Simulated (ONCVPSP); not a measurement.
# Zn: generating and testing an ONCV potential

Task: generate the file, and judge it by its errors in other configurations, its logarithmic derivatives, its ghosts and its cutoff.

Method: ONCVPSP 4.0.1.1 (patched build), PBE, scalar-relativistic.

## Step 1: The atom and the settings

Typed settings, in words:

```json
{"element": "zinc (Zn, Z = 30)", "type": "optimised norm-conserving Vanderbilt (ONCV)", "frozen core": "[Ne]", "valence charge": "20", "reference configuration": "3s2 3p6 3d10 4s2", "partial waves": "3s+4s: rc 1.20 bohr, ncon 4, nbas 8, qcut 12.5 1/bohr, 2 projectors; 3p: rc 0.85 bohr, ncon 4, nbas 8, qcut 17.4 1/bohr, 2 projectors, debl 2.4 Ha; 3d: rc 1.00 bohr, ncon 4, nbas 9, qcut 18.2 1/bohr, 1 projector", "local potential": "polynomial inside 0.75 bohr (lpopt 5, dvloc0 2 Ha)", "core correction": "not asked for"}
```

The outer shells as boxes (Hund's rule for the drawing; the calculation is spin-unpolarised):

```
[Ne] core
3s [↑↓]
3p [↑↓][↑↓][↑↓]
3d [↑↓][↑↓][↑↓][↑↓][↑↓]
4s [↑↓]
```

The nodes and maxima of the atom's own shells, from an earlier all-electron run, set the scale for the radii.

All-electron outer shells of the reference configuration (PBE, scalar-relativistic, ld1.x):

| shell | level (eV) | outermost node (bohr) | outermost maximum (bohr) |
| --- | --- | --- | --- |
| 2p | -1004.03 | – | 0.15 |
| 3s | -129.23 | 0.28 | 0.59 |
| 3p | -83.40 | 0.25 | 0.59 |
| 3d | -10.14 | – | 0.57 |
| 4s | -5.98 | 0.85 | 2.09 |
| 4p | -1.12 | 0.92 | 3.08 |

## Step 2: The generation run

Zn.dat reads:

```
# ATOM AND REFERENCE CONFIGURATION
# atsym  z   nc   nv     iexc    psfile
  Zn 30.00    3    4        4      upf
#
#   n    l    f
    1    0    2.00
    2    0    2.00
    2    1    6.00
    3    0    2.00
    3    1    6.00
    3    2   10.00
    4    0    2.00
#
# PSEUDOPOTENTIAL AND OPTIMIZATION
# lmax
    2
#
#   l,   rc,      ep,       ncon, nbas, qcut
    0    1.20    0.00    4    8   12.50
    1    0.85    0.00    4    8   17.40
    2    1.00    0.00    4    9   18.20
#
# LOCAL POTENTIAL
# lloc, lpopt,  rc(5),   dvloc0
    4    5    0.75    2.00
#
# VANDERBILT-KLEINMAN-BYLANDER PROJECTORs
# l, nproj, debl
    0    2    0.50
    1    2    2.40
    2    1    2.50
#
# MODEL CORE CHARGE
# icmod, fcfact, rcfact
    0    0.00    0.00
#
# LOG DERIVATIVE ANALYSIS
# epsh1, epsh2, depsh
   -6.00    5.00    0.04
#
# OUTPUT GRID
# rlmax, drl
    6.00    0.01
#
# TEST CONFIGURATIONS
# ncnf
    4
# nvcnf
#   n    l    f
    4
    3    0    2.00
    3    1    6.00
    3    2   10.00
    4    0    1.00
#
    4
    3    0    2.00
    3    1    6.00
    3    2   10.00
    4    0    0.00
#
    4
    3    0    2.00
    3    1    6.00
    3    2    9.00
    4    0    0.00
#
    4
    3    0    2.00
    3    1    6.00
    3    2   10.00
    4    0    1.50
#
```

Run with:

```sh
$ oncvpsp.x < Zn.dat > Zn.out
```

Output in Zn.out (without the consistency checks and plot data):

```text
ONCVPSP  (Optimized Norm-Conservinng Vanderbilt PSeudopotential)
scalar-relativistic version 4.0.1.1, modified

#   n    l    f        energy (Ha)
    1    0    2.00    -3.5006446E+02
    2    0    2.00    -4.2567923E+01
    2    1    6.00    -3.6897366E+01
    3    0    2.00    -4.7492011E+00
    3    1    6.00    -3.0649849E+00
    3    2   10.00    -3.7265387E-01
    4    0    2.00    -2.1971926E-01

Reference configufation results
  iterations    29
  all-electron total energy (Ha)   -1.79601874D+03

Begin loop to  construct optimized pseudo wave functions
and semi-local pseudopoentials for all angular momenta

Calculating optimized projector #   1

 for l=   0

    Fraction of norm inside rc  0.960905
    Optimizing pswf for qcut=  12.51 a_B^-1,  ecut=  78.20 Ha
    Residual kinetic energy error=  3.24D-08 Ha

    Energy error per electron        Cutoff
         Ha          eV             Ha
         0.01000     0.27211       32.16
         0.00100     0.02721       45.10
         0.00010     0.00272       54.82
         0.00001     0.00027       62.40

Calculating optimized projector #   2

 for l=   0

    Fraction of norm inside rc  0.042470
    Optimizing pswf for qcut=  12.51 a_B^-1,  ecut=  78.20 Ha
    Residual kinetic energy error=  2.54D-08 Ha

    Energy error per electron        Cutoff
         Ha          eV             Ha
         0.01000     0.27211       11.32
         0.00100     0.02721       37.53
         0.00010     0.00272       50.50
         0.00001     0.00027       60.58

WARNING wellstate: negative energy specified for n= 4 l=  1
WARNING scattering state with energy  0.25000000
WARNING will be used for the first projector

   Wellstate for l =  1  n =  4
     eigenvalue =   0.2500
     asymptotic potential =   0.7500
     half-point radius =  3.1645

Calculating optimized projector #   1

 for l=   1

    Fraction of norm inside rc  0.729835
    Optimizing pswf for qcut=  17.39 a_B^-1,  ecut= 151.23 Ha
    Residual kinetic energy error=  7.61D-08 Ha

    Energy error per electron        Cutoff
         Ha          eV             Ha
         0.01000     0.27211       37.74
         0.00100     0.02721       83.07
         0.00010     0.00272      106.83
         0.00001     0.00027      124.22

Calculating optimized projector #   2

 for l=   1

    Fraction of norm inside rc  0.035151
    Optimizing pswf for qcut=  17.39 a_B^-1,  ecut= 151.23 Ha
    Residual kinetic energy error=  1.24D-08 Ha

    Energy error per electron        Cutoff
         Ha          eV             Ha
         0.01000     0.27211       27.95
         0.00100     0.02721       39.24
         0.00010     0.00272       86.82
         0.00001     0.00027      110.70

Calculating optimized projector #   1

 for l=   2

    Fraction of norm inside rc  0.674502
    Optimizing pswf for qcut=  18.22 a_B^-1,  ecut= 165.90 Ha
    Residual kinetic energy error=  7.36D-07 Ha

    Energy error per electron        Cutoff
         Ha          eV             Ha
         0.01000     0.27211       94.85
         0.00100     0.02721      114.17
         0.00010     0.00272      130.10
         0.00001     0.00027      143.32

Construct Vanderbilt / Kleinmman-Bylander projectors

B matrix Hermiticity error, ll=   0
   1   2    5.5179E-04

  Orthonormal projector coefficients  1.8422E+01  2.9469E+00

B matrix Hermiticity error, ll=   1
   1   2    4.5517E-04

  Orthonormal projector coefficients  8.8757E+00  5.9674E-01

Pseudoatom total energy -225.911313

Diagnostic tests using Vanderbilt-Kleinman-Bylander pseudopotentials
  1 or more projectors used as specified by nproj input data

   l    rcore       rmatch      e in        delta e   norm test  slope test

   0   1.2024657   1.2389752  -4.7492011   0.0000114   1.0002616   1.0002378
   0   1.2024657   1.2389752  -0.2197193   0.0000065   1.0000478   1.0000369

   1   0.8550427   0.8810036  -3.0649849  -0.0000021   1.0002264   1.0002992
   1   0.8550427   0.8810036   0.2500000   0.0001715   1.0005120   1.0005120

   2   1.0049241   1.0354358  -0.3726539  -0.0000051   0.9999997   1.0000140

 Testing for bound ghosts
   n   l    E NL Schr. Eq   E Basis Diag.   E Cutoff

   1   0       -4.749190       -4.749188    182.85
   2   0       -0.219713       -0.057692    182.85

   2   1       -3.064987       -3.063649    413.91

   3   2       -0.372659       -0.359064    340.99

 Testing for highly-localized positive-energy ghosts
       l    <radius>/rc     E Basis Diag.   E Cutoff

Test configuration 0

   n   l     f        eae           eps        diff
   1   0  2.0000 -350.06445616
   2   0  2.0000  -42.56792348
   2   1  6.0000  -36.89736575
   3   0  2.0000   -4.74920109   -4.74918968    1.14D-05
   3   1  6.0000   -3.06498485   -3.06498696   -2.10D-06
   3   2 10.0000   -0.37265387   -0.37265893   -5.05D-06
   4   0  2.0000   -0.21971926   -0.21971274    6.51D-06

    Total energies and differences
      AE_ref= -1.79601874D+03  AE_tst= -1.79601874D+03  dif=  0.00D+00
      PS_ref= -2.25911313D+02  PS_tst= -2.25911313D+02  dif= -5.68D-14
      PSP excitation error=  5.68D-14

Test configuration 1

   n   l     f        eae           eps        diff
   1   0  2.0000 -350.42135238
   2   0  2.0000  -42.91734076
   2   1  6.0000  -37.24740084
   3   0  2.0000   -5.10449800   -5.10396140    5.37D-04
   3   1  6.0000   -3.42081080   -3.42056637    2.44D-04
   3   2 10.0000   -0.72618666   -0.72626707   -8.04D-05
   4   0  1.0000   -0.51441851   -0.51435651    6.20D-05

    Total energies and differences
      AE_ref= -1.79601874D+03  AE_tst= -1.79565534D+03  dif=  3.63D-01
      PS_ref= -2.25911313D+02  PS_tst= -2.25547903D+02  dif=  3.63D-01
      PSP excitation error= -8.68D-06

Test configuration 2

   n   l     f        eae           eps        diff
   1   0  2.0000 -350.83756540
   2   0  2.0000  -43.32207430
   2   1  6.0000  -37.65307431
   3   0  2.0000   -5.51656336   -5.51533148    1.23D-03
   3   1  6.0000   -3.83325218   -3.83267762    5.75D-04
   3   2 10.0000   -1.13393886   -1.13414909   -2.10D-04

    Total energies and differences
      AE_ref= -1.79601874D+03  AE_tst= -1.79497759D+03  dif=  1.04D+00
      PS_ref= -2.25911313D+02  PS_tst= -2.24870199D+02  dif=  1.04D+00
      PSP excitation error=  4.03D-05

Test configuration 3

   n   l     f        eae           eps        diff
   1   0  2.0000 -351.62881192
   2   0  2.0000  -44.13272502
   2   1  6.0000  -38.46184034
   3   0  2.0000   -6.28704514   -6.28926424   -2.22D-03
   3   1  6.0000   -4.59603184   -4.59718867   -1.16D-03
   3   2  9.0000   -1.86385530   -1.86438973   -5.34D-04

    Total energies and differences
      AE_ref= -1.79601874D+03  AE_tst= -1.79348800D+03  dif=  2.53D+00
      PS_ref= -2.25911313D+02  PS_tst= -2.23380077D+02  dif=  2.53D+00
      PSP excitation error= -4.95D-04

Test configuration 4

   n   l     f        eae           eps        diff
   1   0  2.0000 -350.23462432
   2   0  2.0000  -42.73487074
   2   1  6.0000  -37.06457964
   3   0  2.0000   -4.91883836   -4.91859105    2.47D-04
   3   1  6.0000   -3.23488610   -3.23477866    1.07D-04
   3   2 10.0000   -0.54168224   -0.54171989   -3.76D-05
   4   0  1.5000   -0.36163465   -0.36160816    2.65D-05

    Total energies and differences
      AE_ref= -1.79601874D+03  AE_tst= -1.79587392D+03  dif=  1.45D-01
      PS_ref= -2.25911313D+02  PS_tst= -2.25766485D+02  dif=  1.45D-01
      PSP excitation error= -6.86D-06
```

Wall time 4.9 s (1 thread of Intel Xeon Platinum 8259CL at 2.50GHz, shared host).

The projector energies used in the p channel were -3.065, 0.250 Ha; the program set a typed value aside.

All-electron and pseudo partial waves u(r) = r·R(r), from the program's wave files:

| r (bohr) | 3p AE | 3p PS | 3s AE | 3s PS |
| --- | --- | --- | --- | --- |
| 0.060 | -0.4413 | 0.0330 | 0.0745 | 0.1743 |
| 0.120 | -0.6731 | 0.1289 | -0.6143 | 0.3480 |
| 0.180 | -0.4767 | 0.2784 | -0.6772 | 0.5197 |
| 0.240 | -0.0703 | 0.4664 | -0.3076 | 0.6861 |
| 0.300 | 0.3641 | 0.6723 | 0.1971 | 0.8418 |
| 0.360 | 0.7323 | 0.8724 | 0.6587 | 0.9805 |
| 0.420 | 1.0015 | 1.0444 | 1.0052 | 1.0948 |
| 0.480 | 1.1710 | 1.1714 | 1.2237 | 1.1786 |
| 0.540 | 1.2563 | 1.2456 | 1.3311 | 1.2277 |
| 0.600 | 1.2766 | 1.2678 | 1.3532 | 1.2410 |
| 0.660 | 1.2499 | 1.2456 | 1.3146 | 1.2197 |
| 0.720 | 1.1922 | 1.1908 | 1.2376 | 1.1688 |
| 0.780 | 1.1154 | 1.1150 | 1.1384 | 1.0945 |
| 0.840 | 1.0286 | 1.0284 | 1.0293 | 1.0045 |
| 0.900 | 0.9381 | 0.9379 | 0.9183 | 0.9061 |
| 0.960 | 0.8480 | 0.8479 | 0.8107 | 0.8056 |
| 1.020 | 0.7613 | 0.7612 | 0.7098 | 0.7080 |
| 1.080 | 0.6797 | 0.6796 | 0.6172 | 0.6167 |
| 1.140 | 0.6040 | 0.6039 | 0.5337 | 0.5335 |
| 1.200 | 0.5348 | 0.5347 | 0.4594 | 0.4593 |
| 1.260 | 0.4720 | 0.4719 | 0.3940 | 0.3939 |
| 1.320 | 0.4155 | 0.4154 | 0.3367 | 0.3366 |
| 1.380 | 0.3649 | 0.3648 | 0.2870 | 0.2869 |
| 1.440 | 0.3199 | 0.3199 | 0.2441 | 0.2440 |
| 1.500 | 0.2800 | 0.2799 | 0.2071 | 0.2070 |
| 1.560 | 0.2447 | 0.2447 | 0.1755 | 0.1754 |

## Step 3: Transferability, from the output's test configurations

Excitation and ionisation energies from 3s2 3p6 3d10 4s2, with the error of the potential.

```tsv
valence configuration	charge	ΔE all-electron (eV)	error AE − PS (meV)
3s2 3p6 3d10 4s1	+1	9.889	-0.2
3s2 3p6 3d10 4s0	+2	28.331	+1.1
3s2 3p6 3d9 4s0	+3	68.865	-13
3s2 3p6 3d10 4s1.5	+0.5	3.941	-0.2
```

## Step 4: Does it scatter like the atom?

Taken from the files of the generation run. The phase is arctan(r·R′/R) of the radial function R, unwrapped, with energies in Ha. A pole is an energy at which the radial function vanishes at the test radius. The pseudo phase is shifted by a multiple of π to meet the all-electron one at the reference energy. Levels narrower than the energy grid can be missing from the poles. The last column is the largest difference on the grid between −0.5 and +0.5 Ha.

```tsv
channel	radius (bohr)	reference (Ha)	poles AE	poles PS	window around the reference with phases within 0.05 rad (Ha)	largest difference near zero (rad)
s	1.22	-0.22	-4.18	-4.18	the whole range	0.000
p	0.87	-3.06	0.99	0.99	the whole range	0.000
d	1.02	-0.37	1.51	1.55	below 4.5	0.002
```

Phases (rad) along the scan:

| E (Ha) | d AE | d PS | s AE | s PS |
| --- | --- | --- | --- | --- |
| -5.96 | 1.152 | 1.154 | 0.705 | 0.705 |
| -5.40 | 1.116 | 1.118 | -0.304 | -0.304 |
| -4.84 | 1.070 | 1.073 | -1.263 | -1.263 |
| -4.28 | 1.010 | 1.013 | -1.543 | -1.543 |
| -3.72 | 0.925 | 0.930 | -1.667 | -1.667 |
| -3.16 | 0.800 | 0.806 | -1.746 | -1.746 |
| -2.60 | 0.601 | 0.608 | -1.809 | -1.810 |
| -2.04 | 0.266 | 0.274 | -1.869 | -1.870 |
| -1.48 | -0.240 | -0.235 | -1.934 | -1.934 |
| -0.92 | -0.753 | -0.752 | -2.011 | -2.011 |
| -0.36 | -1.098 | -1.098 | -2.110 | -2.110 |
| 0.20 | -1.308 | -1.307 | -2.248 | -2.248 |
| 0.76 | -1.444 | -1.442 | -2.452 | -2.452 |
| 1.32 | -1.542 | -1.538 | -2.760 | -2.760 |
| 1.88 | -1.621 | -1.613 | -3.179 | -3.179 |
| 2.44 | -1.689 | -1.677 | -3.603 | -3.604 |
| 3.00 | -1.754 | -1.737 | -3.922 | -3.924 |
| 3.56 | -1.821 | -1.796 | -4.132 | -4.134 |
| 4.12 | -1.896 | -1.859 | -4.271 | -4.273 |
| 4.68 | -1.986 | -1.930 | -4.367 | -4.369 |

## Step 5: Convergence and ghost test

Read off the output, the cutoffs (Ha) at which the residual kinetic energy of the hardest occupied pseudo-wave falls to 1 and 0.1 mHa per electron: 114 Ha and 130 Ha.

The program's own ghost test: no bound ghost flagged; no localised positive-energy state flagged.

Cutoff (Ha) at which the first wave of each channel reaches a given error (Ha per electron):

| error | s | p | d |
| --- | --- | --- | --- |
| 1.0e-02 | 32.2 | 37.7 | 94.9 |
| 3.2e-03 | 39.1 | 62.4 | 105.1 |
| 1.0e-03 | 45.1 | 83.1 | 114.2 |
| 3.2e-04 | 50.1 | 96.2 | 122.5 |
| 1.0e-04 | 54.8 | 106.8 | 130.1 |
| 3.2e-05 | 58.9 | 116.0 | 137.1 |
| 1.0e-05 | 62.4 | 124.2 | 143.3 |

## Step 6: Results

```
                                                quantity                         value
  cutoffs for 1 and 0.1 mHa per electron, occupied waves             114 Ha and 130 Ha
                                            bound ghosts                    none found
                                          GHOST(+) flags            none at low energy
                            largest test error (AE − PS)  -13 meV, for 3s2 3p6 3d9 4s0
largest phase difference near zero energy, channels read                     0.002 rad
                 projector energies reset by the program           p: -3.065, 0.250 Ha
```

What this shows: By total energies transferability is good: the largest error is 13 meV on 68.9 eV, for 3s2 3p6 3d9 4s0. The potential is very hard: the looser tolerance needs 114 Ha. At the looser tolerance the 3d wave is the slowest; 3p needs 83 Ha. The program's ghost test flags no bound state. Near zero energy the phases of the channels with partial waves agree within 0.002 rad. These are tests on the free atom; a crystal test is still owed.
